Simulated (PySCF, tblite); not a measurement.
# C4H13BrGeN2O2Si, a complex of two parts: infrared bands, interaction energy, NMR shifts, core binding energies and electronic excitations, part 2 of 4

tblite 0.8.0 and PySCF 2.14.0. Atoms count from 0, parts from 1.

## 4. Counterpoise and decomposition: PBE0-D3(BJ)/def2-SVP

The job: settings as JSON, then the geometry in Å.

```
{"job": {"kind": "inter", "xc": "PBE0", "basis": "def2-SVP", "disp": "d3bj", "pairs": false}, "charge": 0, "multiplicity": 1, "parts": [{"atoms": "0-14", "charge": 0, "multiplicity": 1}, {"atoms": "15-23", "charge": 0, "multiplicity": 1}]}
C      2.365164     0.715133     0.158946
C      1.122426     0.402025    -0.614540
O      0.961703     0.724312    -1.789932
N      0.127072    -0.243939    -0.001463
Si    -1.333240    -0.475158    -0.935135
C     -2.412984    -1.373451     0.343372
N     -1.947592    -1.589159     1.492353
H      2.285687     1.749467     0.493355
H      2.479037     0.065106     1.021962
H      3.233772     0.637401    -0.490003
H      0.194328    -0.511964     0.969432
H     -1.953777     0.798420    -1.296263
H     -1.067992    -1.334790    -2.085852
H     -3.420860    -1.682323     0.035839
H     -2.562984    -2.076584     2.145822
C     -0.805009     3.875309    -0.159549
O      0.342308     3.236318    -0.666651
Ge     0.867564     3.155618    -2.351601
Br     0.627599     5.328696    -3.098989
H     -1.697474     3.264757    -0.320078
H     -0.653827     4.004311     0.913962
H     -0.961455     4.858986    -0.613832
H     -0.019640     2.411011    -3.306407
H      2.345906     2.953850    -2.260185
```

Level: PBE0-D3(BJ)/def2-SVP interaction energy, counterpoise and uncorrected, gas phase.

The log of the run:

```text
part 1, own basis, geometry of the cluster
coarse grid: 13056 points
cycle   1  E = -592.3557927473  dE =  9.189e-01  |g| = 8.509e-01  |ddm| = 3.993e+00
cycle   2  E = -591.8747770945  dE =  4.810e-01  |g| = 1.740e+00  |ddm| = 3.016e+00
cycle   3  E = -592.4964407874  dE = -6.217e-01  |g| = 2.355e-01  |ddm| = 2.348e+00
cycle   4  E = -592.5072774057  dE = -1.084e-02  |g| = 9.044e-02  |ddm| = 2.729e-01
cycle   5  E = -592.5088013117  dE = -1.524e-03  |g| = 3.277e-02  |ddm| = 8.638e-02
cycle   6  E = -592.5090459008  dE = -2.446e-04  |g| = 7.985e-03  |ddm| = 3.020e-02
cycle   7  E = -592.5090577014  dE = -1.180e-05  |g| = 3.207e-03  |ddm| = 7.852e-03
cycle   8  E = -592.5090599976  dE = -2.296e-06  |g| = 4.895e-04  |ddm| = 2.974e-03
final grid: 121720 points
cycle   9  E = -592.5844911408  dE = -1.037e-05  |g| = 1.170e-02  |ddm| = 2.285e-02
cycle  10  E = -592.5844174912  dE =  7.365e-05  |g| = 2.235e-02  |ddm| = 2.871e-02
cycle  11  E = -592.5845192226  dE = -1.017e-04  |g| = 2.184e-03  |ddm| = 2.072e-02
cycle  12  E = -592.5845203127  dE = -1.090e-06  |g| = 1.532e-04  |ddm| = 2.240e-03
cycle  13  E = -592.5845203170  dE = -4.270e-09  |g| = 1.112e-04  |ddm| = 2.804e-04
cycle  14  E = -592.5845203195  dE = -2.507e-09  |g| = 3.802e-05  |ddm| = 1.092e-04
cycle  15  E = -592.5845203198  dE = -3.402e-10  |g| = 7.331e-06  |ddm| = 4.304e-05
converged SCF energy = -592.5845203198

part 2, own basis, geometry of the cluster
coarse grid: 37472 points
cycle   1  E = -4766.0826385486  dE = -1.358e+00  |g| = 7.486e-01  |ddm| = 2.937e+00
cycle   2  E = -4765.8359045889  dE =  2.467e-01  |g| = 1.348e+00  |ddm| = 1.918e+00
cycle   3  E = -4766.1819384759  dE = -3.460e-01  |g| = 1.410e-01  |ddm| = 1.386e+00
cycle   4  E = -4766.1855535022  dE = -3.615e-03  |g| = 5.761e-02  |ddm| = 1.970e-01
cycle   5  E = -4766.1860870975  dE = -5.336e-04  |g| = 6.884e-03  |ddm| = 5.330e-02
cycle   6  E = -4766.1860948285  dE = -7.731e-06  |g| = 1.605e-03  |ddm| = 7.203e-03
final grid: 75392 points
cycle   7  E = -4766.1861134086  dE =  1.753e-08  |g| = 1.720e-03  |ddm| = 3.008e-03
cycle   8  E = -4766.1861131894  dE =  2.191e-07  |g| = 2.022e-03  |ddm| = 3.158e-03
cycle   9  E = -4766.1861141286  dE = -9.392e-07  |g| = 2.443e-04  |ddm| = 1.732e-03
cycle  10  E = -4766.1861141402  dE = -1.154e-08  |g| = 3.980e-05  |ddm| = 2.344e-04
cycle  11  E = -4766.1861141404  dE = -2.519e-10  |g| = 6.346e-06  |ddm| = 3.618e-05
converged SCF energy = -4766.1861141404

part 1, own basis, relaxed alone
coarse grid: 13056 points
cycle   1  E = -592.3600087356  dE =  9.085e-01  |g| = 8.417e-01  |ddm| = 3.993e+00
cycle   2  E = -591.9251715396  dE =  4.348e-01  |g| = 1.680e+00  |ddm| = 2.986e+00
cycle   3  E = -592.4979052111  dE = -5.727e-01  |g| = 2.249e-01  |ddm| = 2.303e+00
cycle   4  E = -592.5078578219  dE = -9.953e-03  |g| = 8.381e-02  |ddm| = 2.580e-01
cycle   5  E = -592.5091606043  dE = -1.303e-03  |g| = 3.082e-02  |ddm| = 8.131e-02
cycle   6  E = -592.5093770016  dE = -2.164e-04  |g| = 7.508e-03  |ddm| = 2.859e-02
cycle   7  E = -592.5093873801  dE = -1.038e-05  |g| = 3.035e-03  |ddm| = 7.446e-03
cycle   8  E = -592.5093894355  dE = -2.055e-06  |g| = 4.646e-04  |ddm| = 2.842e-03
final grid: 121720 points
cycle   9  E = -592.5851799466  dE = -7.986e-06  |g| = 1.201e-02  |ddm| = 2.258e-02
cycle  10  E = -592.5851024031  dE =  7.754e-05  |g| = 2.303e-02  |ddm| = 2.990e-02
cycle  11  E = -592.5852092003  dE = -1.068e-04  |g| = 2.028e-03  |ddm| = 2.163e-02
cycle  12  E = -592.5852101600  dE = -9.598e-07  |g| = 1.408e-04  |ddm| = 2.127e-03
cycle  13  E = -592.5852101651  dE = -5.092e-09  |g| = 6.721e-05  |ddm| = 2.684e-04
cycle  14  E = -592.5852101658  dE = -7.019e-10  |g| = 4.179e-05  |ddm| = 9.077e-05
cycle  15  E = -592.5852101662  dE = -3.931e-10  |g| = 8.193e-06  |ddm| = 3.863e-05
converged SCF energy = -592.5852101662

part 2, own basis, relaxed alone
coarse grid: 37472 points
cycle   1  E = -4766.0890175700  dE = -1.330e+00  |g| = 7.447e-01  |ddm| = 2.956e+00
cycle   2  E = -4765.8578039111  dE =  2.312e-01  |g| = 1.318e+00  |ddm| = 1.826e+00
cycle   3  E = -4766.1848899839  dE = -3.271e-01  |g| = 1.340e-01  |ddm| = 1.319e+00
cycle   4  E = -4766.1880508819  dE = -3.161e-03  |g| = 5.430e-02  |ddm| = 1.786e-01
cycle   5  E = -4766.1885134081  dE = -4.625e-04  |g| = 6.567e-03  |ddm| = 4.977e-02
cycle   6  E = -4766.1885201485  dE = -6.740e-06  |g| = 1.534e-03  |ddm| = 6.597e-03
final grid: 75392 points
cycle   7  E = -4766.1885028318  dE =  4.090e-08  |g| = 1.659e-03  |ddm| = 2.984e-03
cycle   8  E = -4766.1885026104  dE =  2.214e-07  |g| = 1.966e-03  |ddm| = 3.190e-03
cycle   9  E = -4766.1885035172  dE = -9.068e-07  |g| = 2.239e-04  |ddm| = 1.752e-03
cycle  10  E = -4766.1885035265  dE = -9.264e-09  |g| = 3.970e-05  |ddm| = 2.087e-04
cycle  11  E = -4766.1885035267  dE = -2.346e-10  |g| = 5.387e-06  |ddm| = 3.362e-05
converged SCF energy = -4766.1885035267

cluster
final grid: 197112 points
cycle   1  E = -5358.7839491279  dE = -1.935e-02  |g| = 4.800e-02  |ddm| = 7.780e-01
cycle   2  E = -5358.7839283920  dE =  2.074e-05  |g| = 5.948e-02  |ddm| = 1.488e-01
cycle   3  E = -5358.7846793590  dE = -7.510e-04  |g| = 1.501e-02  |ddm| = 6.403e-02
cycle   4  E = -5358.7847172974  dE = -3.794e-05  |g| = 5.992e-03  |ddm| = 1.897e-02
cycle   5  E = -5358.7847250501  dE = -7.753e-06  |g| = 1.396e-03  |ddm| = 8.173e-03
cycle   6  E = -5358.7847254032  dE = -3.531e-07  |g| = 5.904e-04  |ddm| = 2.197e-03
cycle   7  E = -5358.7847254715  dE = -6.827e-08  |g| = 1.362e-04  |ddm| = 5.990e-04
cycle   8  E = -5358.7847254748  dE = -3.351e-09  |g| = 4.030e-05  |ddm| = 1.473e-04
cycle   9  E = -5358.7847254751  dE = -2.919e-10  |g| = 1.278e-05  |ddm| = 4.742e-05
converged SCF energy = -5358.7847254751

part 1 in the basis of the cluster
final grid: 197112 points
cycle   1  E = -592.5881002885  dE = -3.581e-03  |g| = 1.400e-02  |ddm| = 3.282e-01
cycle   2  E = -592.5880885180  dE =  1.177e-05  |g| = 2.037e-02  |ddm| = 4.402e-02
cycle   3  E = -592.5881662538  dE = -7.774e-05  |g| = 4.415e-03  |ddm| = 2.292e-02
cycle   4  E = -592.5881696384  dE = -3.385e-06  |g| = 1.942e-03  |ddm| = 5.318e-03
cycle   5  E = -592.5881705019  dE = -8.635e-07  |g| = 3.354e-04  |ddm| = 2.048e-03
cycle   6  E = -592.5881705256  dE = -2.368e-08  |g| = 7.951e-05  |ddm| = 3.228e-04
cycle   7  E = -592.5881705269  dE = -1.293e-09  |g| = 3.242e-05  |ddm| = 1.004e-04
cycle   8  E = -592.5881705271  dE = -1.971e-10  |g| = 1.422e-05  |ddm| = 3.487e-05
converged SCF energy = -592.5881705271

part 2 in the basis of the cluster
final grid: 197112 points
cycle   1  E = -4766.1887154930  dE = -2.596e-03  |g| = 9.554e-03  |ddm| = 3.610e-01
cycle   2  E = -4766.1887132090  dE =  2.284e-06  |g| = 1.328e-02  |ddm| = 3.156e-02
cycle   3  E = -4766.1887470715  dE = -3.386e-05  |g| = 1.984e-03  |ddm| = 1.284e-02
cycle   4  E = -4766.1887478224  dE = -7.510e-07  |g| = 6.572e-04  |ddm| = 2.761e-03
cycle   5  E = -4766.1887479062  dE = -8.380e-08  |g| = 7.343e-05  |ddm| = 7.345e-04
cycle   6  E = -4766.1887479071  dE = -8.995e-10  |g| = 2.398e-05  |ddm| = 8.687e-05
converged SCF energy = -4766.1887479071

Interaction energy (kcal/mol)
  counterpoise       -8.775
  uncorrected       -12.715
  dispersion part    -3.876
  deformation         1.837
  binding            -6.938

Decomposition of the uncorrected value (kcal/mol)
  electrostatic     -16.653
  Pauli              20.443
  orbital           -12.629
  dispersion         -3.876

Charge of each part in the cluster: 0.056 -0.056
```

It took 2.1 min on 1 thread of Arm Neoverse V1, shared host; peak memory 1.1 GiB.

Contacts at this geometry (a selection, picked against the atoms' radii; other short pairs can be missing):

| atoms | distance (Å) | kind (by distance and angle) | angle (°) |
| --- | --- | --- | --- |
| Ge17···O2 | 2.50 | tetrel bond | 173 |

The decomposition goes in steps from the parts' own densities: electrostatics between them unchanged, then the rise on making their orbitals orthogonal (called Pauli here; it holds the exchange-correlation between the parts too, so it can be small or negative at long range), then orbital relaxation, then the dispersion term. Charges of the parts share the cluster's density out in proportion to the parts' own densities.

The SCF energies in the log hold no dispersion term; the tabulated energies do.

The parts:

| part | SMILES | deformation (kcal/mol) | HOMO alone (eV) | charge in the cluster (e) |
| --- | --- | --- | --- | --- |
| 1 | CC(=O)N[SiH2]C=N | 0.41 | -7.13 | 0.056 |
| 2 | C[O][GeH2][Br] | 1.42 | -8.06 | -0.056 |

0.23 electrons are displaced on forming the cluster; the change lies nearest to O2 12 %; H22, H23 about 11 % each; Br18 11 %; Ge17 9 %.

## 5. Nuclear shieldings: PBE0/pcSseg-1

The job, as its differences from that of step 4:

```diff
@@ -1,2 +1,2 @@
-{"job": {"kind": "inter", "xc": "PBE0", "basis": "def2-SVP", "disp": "d3bj", "pairs": false}, "charge": 0, "multiplicity": 1, "parts": [{"atoms": "0-14", "charge": 0, "multiplicity": 1}, {"atoms": "15-23", "charge": 0, "multiplicity": 1}]}
+{"job": {"kind": "nmr", "xc": "PBE0", "basis": "pcSseg-1"}, "charge": 0, "multiplicity": 1, "parts": [{"atoms": "0-14", "charge": 0, "multiplicity": 1}, {"atoms": "15-23", "charge": 0, "multiplicity": 1}]}
 C      2.365164     0.715133     0.158946
```

With the program's defaults for keys left out, this is: GIAO PBE0/pcSseg-1 NMR shielding, non-relativistic, gas phase.

The log of the run:

```text
coarse grid: 94616 points
cycle   1  E = -5358.9514261312  dE = -5.286e-01  |g| = 1.509e+00  |ddm| = 4.504e+00
cycle   2  E = -5358.4066646795  dE =  5.448e-01  |g| = 2.173e+00  |ddm| = 2.506e+00
cycle   3  E = -5359.1691131439  dE = -7.624e-01  |g| = 4.902e-01  |ddm| = 1.990e+00
cycle   4  E = -5359.2087519689  dE = -3.964e-02  |g| = 1.645e-01  |ddm| = 4.212e-01
cycle   5  E = -5359.2125267519  dE = -3.775e-03  |g| = 5.634e-02  |ddm| = 1.445e-01
cycle   6  E = -5359.2130555703  dE = -5.288e-04  |g| = 1.954e-02  |ddm| = 5.042e-02
cycle   7  E = -5359.2131166691  dE = -6.110e-05  |g| = 3.753e-03  |ddm| = 1.425e-02
cycle   8  E = -5359.2131186925  dE = -2.023e-06  |g| = 1.535e-03  |ddm| = 3.421e-03
final grid: 197112 points
cycle   9  E = -5359.2131602526  dE =  7.851e-07  |g| = 2.591e-03  |ddm| = 3.272e-03
cycle  10  E = -5359.2131571878  dE =  3.065e-06  |g| = 4.616e-03  |ddm| = 4.543e-03
cycle  11  E = -5359.2131616185  dE = -4.431e-06  |g| = 3.889e-04  |ddm| = 2.942e-03
cycle  12  E = -5359.2131616505  dE = -3.193e-08  |g| = 3.764e-05  |ddm| = 2.656e-04
cycle  13  E = -5359.2131616507  dE = -2.574e-10  |g| = 1.294e-05  |ddm| = 3.828e-05
converged SCF energy = -5359.2131616507

GIAO shielding tensors (ppm)
atom      isotropic    diamagn.    paramagn.     s11        s22        s33       span
  0 C      163.260     252.293     -89.033    145.343    151.739    192.699     47.356
  1 C       -0.037     252.741    -252.779    -69.139    -33.517    102.545    171.684
  2 O      -68.550     407.761    -476.311   -298.204   -180.791    273.347    571.551
  3 N      139.244     333.798    -194.554     29.391    162.369    225.971    196.580
  4 Si     402.979     884.207    -481.228    372.516    400.923    435.499     62.982
  5 C       -4.209     257.721    -261.930    -92.200    -58.755    138.329    230.529
  6 N     -151.758     325.151    -476.909   -545.232   -160.486    250.444    795.676
  7 H       28.880      30.863      -1.983     24.696     29.861     32.083      7.387
  8 H       29.932      31.949      -2.018     25.284     29.223     35.288     10.004
  9 H       29.731      29.489       0.242     25.435     28.656     35.101      9.666
 10 H       25.625      38.346     -12.721     18.513     25.751     32.611     14.098
 11 H       26.637      33.018      -6.381     22.383     27.183     30.345      7.963
 12 H       26.592      31.382      -4.790     23.590     24.519     31.667      8.077
 13 H       22.419      28.373      -5.954     21.714     22.003     23.540      1.827
 14 H       18.871      28.815      -9.944      9.321     23.303     23.989     14.669
 15 C      133.190     239.978    -106.787    104.166    111.791    183.613     79.447
 16 O      316.492     406.224     -89.732    241.106    323.000    385.372    144.265
 17 Ge    1356.135    2753.468   -1397.334   1263.463   1300.642   1504.299    240.836
 18 Br    2668.139    3121.740    -453.602   2446.002   2684.177   2874.237    428.236
 19 H       28.296      31.264      -2.968     23.151     26.851     34.884     11.733
 20 H       28.030      29.342      -1.311     23.623     25.192     35.276     11.653
 21 H       27.481      26.200       1.281     21.238     28.174     33.031     11.793
 22 H       25.225      28.493      -3.269     16.131     23.571     35.972     19.841
 23 H       25.683      28.030      -2.346     17.053     23.407     36.590     19.537

== part 1 alone, relaxed ==
coarse grid: 13056 points
cycle   1  E = -592.6660633839  dE =  9.464e-01  |g| = 8.559e-01  |ddm| = 3.464e+00
cycle   2  E = -592.2485290750  dE =  4.175e-01  |g| = 1.681e+00  |ddm| = 2.220e+00
cycle   3  E = -592.8016170821  dE = -5.531e-01  |g| = 2.353e-01  |ddm| = 1.708e+00
cycle   4  E = -592.8121258282  dE = -1.051e-02  |g| = 8.380e-02  |ddm| = 2.293e-01
cycle   5  E = -592.8133463790  dE = -1.221e-03  |g| = 3.119e-02  |ddm| = 6.946e-02
cycle   6  E = -592.8135566683  dE = -2.103e-04  |g| = 8.086e-03  |ddm| = 2.329e-02
cycle   7  E = -592.8135682454  dE = -1.158e-05  |g| = 3.215e-03  |ddm| = 6.171e-03
cycle   8  E = -592.8135704400  dE = -2.195e-06  |g| = 5.058e-04  |ddm| = 2.380e-03
final grid: 121720 points
cycle   9  E = -592.8597493909  dE = -1.140e-05  |g| = 1.280e-02  |ddm| = 2.133e-02
cycle  10  E = -592.8596657793  dE =  8.361e-05  |g| = 2.456e-02  |ddm| = 2.578e-02
cycle  11  E = -592.8597804286  dE = -1.146e-04  |g| = 2.167e-03  |ddm| = 1.842e-02
cycle  12  E = -592.8597814539  dE = -1.025e-06  |g| = 1.866e-04  |ddm| = 1.761e-03
cycle  13  E = -592.8597814617  dE = -7.712e-09  |g| = 8.132e-05  |ddm| = 2.958e-04
cycle  14  E = -592.8597814626  dE = -9.804e-10  |g| = 4.948e-05  |ddm| = 9.144e-05
cycle  15  E = -592.8597814632  dE = -5.255e-10  |g| = 9.516e-06  |ddm| = 3.500e-05
converged SCF energy = -592.8597814632

GIAO shielding tensors (ppm)
atom      isotropic    diamagn.    paramagn.     s11        s22        s33       span
  0 C      162.956     249.310     -86.353    139.340    154.711    194.819     55.479
  1 C        8.281     247.638    -239.357    -73.267     -0.254     98.365    171.632
  2 O     -118.903     402.263    -521.166   -403.978   -221.271    268.540    672.518
  3 N      154.217     330.617    -176.400     49.663    167.353    245.634    195.970
  4 Si     404.803     882.089    -477.286    375.291    400.423    438.696     63.406
  5 C       -5.078     256.732    -261.810    -93.166    -59.262    137.194    230.359
  6 N     -150.822     323.566    -474.388   -545.057   -157.126    249.716    794.773
  7 H       29.584      28.976       0.608     26.031     28.872     33.849      7.818
  8 H       29.590      28.980       0.610     26.026     28.897     33.846      7.821
  9 H       29.849      27.019       2.829     25.859     28.194     35.493      9.634
 10 H       26.370      36.528     -10.158     19.169     27.440     32.500     13.331
 11 H       26.674      30.125      -3.450     23.437     24.986     31.600      8.163
 12 H       26.676      30.118      -3.442     23.420     24.975     31.634      8.215
 13 H       22.406      28.020      -5.614     21.991     22.168     23.060      1.069
 14 H       18.997      28.398      -9.401      9.075     23.622     24.295     15.220

== part 2 alone, relaxed ==
coarse grid: 37472 points
cycle   1  E = -4766.2069499968  dE = -1.517e+00  |g| = 1.279e+00  |ddm| = 2.845e+00
cycle   2  E = -4765.9260298018  dE =  2.809e-01  |g| = 1.651e+00  |ddm| = 1.732e+00
cycle   3  E = -4766.3140535985  dE = -3.880e-01  |g| = 4.022e-01  |ddm| = 1.434e+00
cycle   4  E = -4766.3417782764  dE = -2.772e-02  |g| = 1.063e-01  |ddm| = 3.024e-01
cycle   5  E = -4766.3429890765  dE = -1.211e-03  |g| = 2.767e-02  |ddm| = 8.224e-02
cycle   6  E = -4766.3430806167  dE = -9.154e-05  |g| = 4.800e-03  |ddm| = 1.991e-02
cycle   7  E = -4766.3430832959  dE = -2.679e-06  |g| = 1.167e-03  |ddm| = 5.335e-03
final grid: 75392 points
cycle   8  E = -4766.3430670983  dE =  1.642e-08  |g| = 1.447e-03  |ddm| = 3.012e-03
cycle   9  E = -4766.3430669361  dE =  1.623e-07  |g| = 1.828e-03  |ddm| = 3.089e-03
cycle  10  E = -4766.3430674855  dE = -5.495e-07  |g| = 2.122e-04  |ddm| = 1.563e-03
cycle  11  E = -4766.3430674916  dE = -6.038e-09  |g| = 3.838e-05  |ddm| = 1.576e-04
cycle  12  E = -4766.3430674918  dE = -2.528e-10  |g| = 1.007e-05  |ddm| = 3.311e-05
converged SCF energy = -4766.3430674918

GIAO shielding tensors (ppm)
atom      isotropic    diamagn.    paramagn.     s11        s22        s33       span
  0 C      131.459     243.544    -112.085    101.642    108.205    184.531     82.889
  1 O      304.727     400.582     -95.855    216.835    317.525    379.820    162.985
  2 Ge    1302.820    2754.982   -1452.162   1191.885   1284.160   1432.414    240.529
  3 Br    2693.572    3124.820    -431.249   2419.613   2783.263   2877.838    458.225
  4 H       27.633      28.336      -0.704     23.124     25.069     34.704     11.580
  5 H       28.045      29.237      -1.191     23.797     25.137     35.202     11.405
  6 H       27.661      29.503      -1.842     22.161     27.197     33.624     11.463
  7 H       26.073      27.686      -1.614     18.675     21.000     38.543     19.869
  8 H       25.563      27.540      -1.976     18.059     21.020     37.611     19.552
```

Run time: 2.6 min. Hardware: 1 thread of Arm Neoverse V1, shared host; peak memory 1.7 GiB.

The references, computed at this level on geometries of the same kind, shield at (ppm): 1H TMS 31.72, 13C TMS 186.9, 29Si TMS 349.2, 15N NH3 267.7, 17O H2O 336.1, 73Ge GeMe4 1331, 79Br HBr 2622. Their shielding less the atom's gives the shift. The references are single molecules in the gas phase, so shifts against H2O, NH3, PH3, H3PO4 or CFCl3 are not on the usual liquid scales and can be off by tens of ppm.

| atoms | environment | σ (ppm) | δ (ppm) |
| --- | --- | --- | --- |
| C5 | carbon bonded to N, Si, H | -4.2 | 191.1 |
| C1 | carbon bonded to C, N, O | 0.0 | 187.0 |
| C15 | carbon bonded to O, 3 H | 133.2 | 53.7 |
| C0 | carbon bonded to C, 3 H | 163.3 | 23.7 |
| H14 | hydrogen on a nitrogen bonded to C | 18.87 | 12.85 |
| H13 | hydrogen on a carbon bonded to N, Si | 22.42 | 9.30 |
| H22 | hydrogen on a germanium bonded to Br, O | 25.22 | 6.49 |
| H10 | hydrogen on a nitrogen bonded to C, Si | 25.62 | 6.09 |
| H23 | hydrogen on a germanium bonded to Br, O | 25.68 | 6.03 |
| H12 | hydrogen on a silicon bonded to C, N | 26.59 | 5.13 |
| H11 | hydrogen on a silicon bonded to C, N | 26.64 | 5.08 |
| H21 | hydrogen on a carbon bonded to O | 27.48 | 4.24 |
| H20 | hydrogen on a carbon bonded to O | 28.03 | 3.69 |
| H19 | hydrogen on a carbon bonded to O | 28.30 | 3.42 |
| H7 | hydrogen on a carbon bonded to C | 28.88 | 2.84 |
| H9 | hydrogen on a carbon bonded to C | 29.73 | 1.99 |
| H8 | hydrogen on a carbon bonded to C | 29.93 | 1.79 |
| O2 | oxygen bonded to C | -68.5 | 404.6 |
| O16 | oxygen bonded to C, Ge | 316.5 | 19.6 |
| N6 | nitrogen bonded to C, H | -151.8 | 419.5 |
| N3 | nitrogen bonded to C, Si, H | 139.2 | 128.5 |
| Si4 | silicon bonded to C, N, 2 H | 403.0 | -53.8 |
| Ge17 | germanium bonded to Br, O, 2 H | 1356 | -25 |
| Br18 | bromine bonded to Ge | 2668 | -46 |

Charges from the same density, by scheme (e):

| atoms | Mulliken | IAO | Hirshfeld | ESP fit |
| --- | --- | --- | --- | --- |
| C0 | -0.24 | -0.47 | -0.12 | -0.55 |
| C1 | 0.44 | 0.47 | 0.20 | 0.60 |
| O2 | -0.54 | -0.52 | -0.23 | -0.45 |
| N3 | -0.60 | -0.58 | -0.19 | -0.41 |
| Si4 | 0.80 | 0.90 | 0.38 | 0.27 |
| C5 | -0.22 | -0.23 | -0.04 | 0.23 |
| N6 | -0.36 | -0.42 | -0.20 | -0.63 |
| C15 | 0.00 | -0.19 | -0.05 | -0.15 |
| O16 | -0.75 | -0.62 | -0.24 | -0.27 |
| Ge17 | 0.80 | 0.85 | 0.38 | 0.18 |
| Br18 | -0.41 | -0.34 | -0.20 | -0.23 |

Mayer bond orders: C0–C1 1.02, C1–O2 1.65, C1–N3 1.22, N3–Si4 0.88, Si4–C5 0.84, C5–N6 1.97, C15–O16 0.92, O16–Ge17 0.77, Ge17–Br18 0.85.

Against the parts alone, each relaxed by itself:

| atom | σ alone (ppm) | σ in the cluster | shift on binding (ppm) |
| --- | --- | --- | --- |
| Ge17 | 1302.82 | 1356.13 | -53.31 |
| O2 | -118.90 | -68.55 | -50.35 |
| Br18 | 2693.57 | 2668.14 | +25.43 |
| N3 | 154.22 | 139.24 | +14.97 |
| O16 | 304.73 | 316.49 | -11.77 |
| H22 | 26.07 | 25.22 | +0.85 |
| H10 | 26.37 | 25.62 | +0.74 |
| H7 | 29.58 | 28.88 | +0.70 |
| H19 | 27.63 | 28.30 | -0.66 |

(Continued in part 3 of 4.)
